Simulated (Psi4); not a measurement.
# MP2/6-31G(d) (density fitting with def2-universal-jkfit, density fitting for correlation, spherical functions, sweep point 4) run of C2H3Br (vinyl bromide)

What is the vertical ionisation energy of C2H3Br (vinyl bromide) at MP2/6-31G* (density fitting with def2-universal-jkfit, density fitting for correlation, spherical functions, sweep point 4)? 

Program for the calculation: Psi4 1.11.

## (1) Starting point

C2H3Br has 6 atoms, charge 0, and is taken as a singlet. As SMILES, `C=CBr`. The coordinates come from a PBE0-D4/def2-TZVP relaxation.

Bond lengths: C1–C2 1.319 Å, C2–Br3 1.881 Å, C1–H4 1.083 Å, C1–H5 1.084 Å, C2–H6 1.082 Å. Angles: C1–C2–Br3 123.4°, C1–C2–H6 124.1°, Br3–C2–H6 112.6°, C2–C1–H4 122.5°, C2–C1–H5 119.4°, H4–C1–H5 118.1°.

## (2) A single-point energy at MP2/6-31G(d) (density fitting with def2-universal-jkfit, density fitting for correlation, spherical functions, sweep point 4)

File calc.in:

```
memory 1600 mb

molecule molecule1 {
  0 1
  C     -0.550460     0.207600    -0.473000
  C      0.418150     0.025740     0.403150
  Br     1.201850    -1.649360     0.746820
  H     -0.963860    -0.603240    -1.059290
  H     -0.955390     1.202650    -0.619610
  H      0.849720     0.816610     1.001930
  symmetry c1
}

set {
  basis 6-31G*
  puream true
  scf_type df
  num_frozen_docc 11
  df_basis_scf def2-universal-jkfit
}

e_tot = energy('mp2')
```

Launch:

```bash
$ psi4 -i calc.in -o calc.out -n 1
```

calc.out, cut to the lines that bear on the results:

```text
[...]
  Running in c1 symmetry.
[...]
  Nuclear repulsion =  145.186770947368899
[...]
  Multiplicity = 1
[...]
  Nalpha       = 25
  Nbeta        = 25
[...]
    Number of basis functions: 66
[...]
   @DF-RHF iter   1: -2649.34866865269169   -2.03889e+00   1.69473e-02 ADIIS/DIIS
[...]
   @DF-RHF iter  12: -2649.55133680677955   -4.54747e-12   4.90523e-09 DIIS
[...]
    Orbital Energies [Eh]
    ---------------------
    Doubly Occupied:
       1A   -490.016610     2A    -65.195446     3A    -58.554168
       4A    -58.552640     5A    -58.552605     6A    -11.296155
       7A    -11.249461     8A     -9.854578     9A     -7.467461
      10A     -7.458502    11A     -7.458446    12A     -3.187980
      13A     -3.183977    14A     -3.183752    15A     -3.174113
      16A     -3.174112    17A     -1.103432    18A     -0.985028
      19A     -0.786188    20A     -0.655248    21A     -0.605282
      22A     -0.501881    23A     -0.473037    24A     -0.413010
      25A     -0.361608
[...]
  @DF-RHF Final Energy: -2649.55133680677955
   => Energetics <=
    Nuclear Repulsion Energy =            145.1867709473688990
    One-Electron Energy =               -3974.5867814118782917
    Two-Electron Energy =                1179.8486736577297052
    Total Energy =                      -2649.5513368067795454
[...]
 Multipole Moments:
 ------------------------------------------------------------------------------------
     Multipole            Electronic (a.u.)      Nuclear  (a.u.)        Total (a.u.)
 ------------------------------------------------------------------------------------
 L = 1.  Multiply by 2.5417464519 to convert [e a0] to [Debye]
 Dipole X            :          5.9025803           -6.2451275           -0.3425472
 Dipole Y            :         -7.9534224            8.5521462            0.5987238
 Dipole Z            :          3.7029593           -3.8850681           -0.1821088
 Magnitude           :                                                    0.7134231
[...]
```

It took 3.3 s on 1 thread of Intel Xeon at 2.70GHz, shared host; peak memory 0.22 GiB.

## (3) The doublet cation, same level

File job.in:

```
memory 1600 MB

molecule {
  1 2
  C     -0.550460     0.207600    -0.473000
  C      0.418150     0.025740     0.403150
  Br     1.201850    -1.649360     0.746820
  H     -0.963860    -0.603240    -1.059290
  H     -0.955390     1.202650    -0.619610
  H      0.849720     0.816610     1.001930
  symmetry c1
}

set {
  basis           6-31G*
  reference       uhf
  puream          true
  scf_type        df
  num_frozen_docc 11
  maxiter         100
  df_basis_scf    def2-universal-jkfit
}

E, wfn = energy("mp2", return_wfn=True)
print_variables()
```

Launch:

```bash
$ psi4 -n 1 job.in job.out
```

job.out, cut to the lines that bear on the results:

```text
[...]
  Running in c1 symmetry.
[...]
  Nuclear repulsion =  145.186770947368899
[...]
  Multiplicity = 2
[...]
  Nalpha       = 25
  Nbeta        = 24
[...]
    Number of basis functions: 66
[...]
   @DF-UHF iter   1: -2649.03418709689959   -1.72441e+00   1.65740e-02 DIIS/ADIIS
[...]
   @DF-UHF iter  20: -2649.22476163289912   -2.72848e-12   5.64132e-09 DIIS
[...]
   @S^2 Observed:                7.687134870E-01
[...]
    Orbital Energies [Eh]
    ---------------------
    Alpha Occupied:
       1A   -490.285762     2A    -65.462962     3A    -58.822169
       4A    -58.821330     5A    -58.819383     6A    -11.599653
       7A    -11.551751     8A    -10.122338     9A     -7.733144
      10A     -7.731457    11A     -7.722519    12A     -3.455383
      13A     -3.453578    14A     -3.447232    15A     -3.441639
      16A     -3.440647    17A     -1.404985    18A     -1.269169
      19A     -1.059800    20A     -0.935090    21A     -0.882895
      22A     -0.767384    23A     -0.762596    24A     -0.660444
      25A     -0.657495
    Alpha Virtual:
[...]
  @DF-UHF Final Energy: -2649.22476163289912
   => Energetics <=
    Nuclear Repulsion Energy =            145.1867709473688990
    One-Electron Energy =               -3961.1686189900628960
    Two-Electron Energy =                1166.7570864097947378
    Total Energy =                      -2649.2247616328991171
  UHF NO Occupations:
  HONO-2 :   23  A 1.9991373
  HONO-1 :   24  A 1.9924203
[...]
 Multipole Moments:
 ------------------------------------------------------------------------------------
     Multipole            Electronic (a.u.)      Nuclear  (a.u.)        Total (a.u.)
 ------------------------------------------------------------------------------------
 L = 1.  Multiply by 2.5417464519 to convert [e a0] to [Debye]
 Dipole X            :          4.9150445           -6.2451275           -1.3300830
 Dipole Y            :         -6.6990229            8.5521462            1.8531233
 Dipole Z            :          3.0652052           -3.8850681           -0.8198629
 Magnitude           :                                                    2.4239146
[...]
```

Run time: 3.6 s. Hardware: 1 thread of Intel Xeon at 2.70GHz, shared host; peak memory 0.22 GiB.

## (4) Summary of results

At MP2/6-31G* (density fitting with def2-universal-jkfit, density fitting for correlation, spherical functions, sweep point 4), 11 core orbitals frozen:

| quantity | value |
| --- | --- |
| singlet C2H3Br: total energy | -2650.05590 Eh |
| singlet C2H3Br: HOMO energy (Hartree–Fock orbitals) | -9.84 eV |
| singlet C2H3Br: LUMO energy (Hartree–Fock orbitals) | 4.20 eV |
| singlet C2H3Br: HOMO–LUMO gap (Hartree–Fock orbitals) | 14.04 eV |
| singlet C2H3Br: correlation energy (11 core orbitals frozen) | -504.6 mEh |
| doublet cation: total energy | -2649.70014 Eh |
| doublet cation: HOMO energy (Hartree–Fock orbitals) (highest over α and β) | -17.68 eV |
| doublet cation: LUMO energy (Hartree–Fock orbitals) (lowest over α and β) | -7.90 eV |
| doublet cation: correlation energy (11 core orbitals frozen) | -475.4 mEh |
| doublet cation: ⟨S²⟩ of the reference determinant | 0.769 |
| vertical ionisation energy (to the doublet cation) | 9.681 eV |

In words: Removing an electron at fixed nuclei costs 9.68 eV (223 kcal/mol).
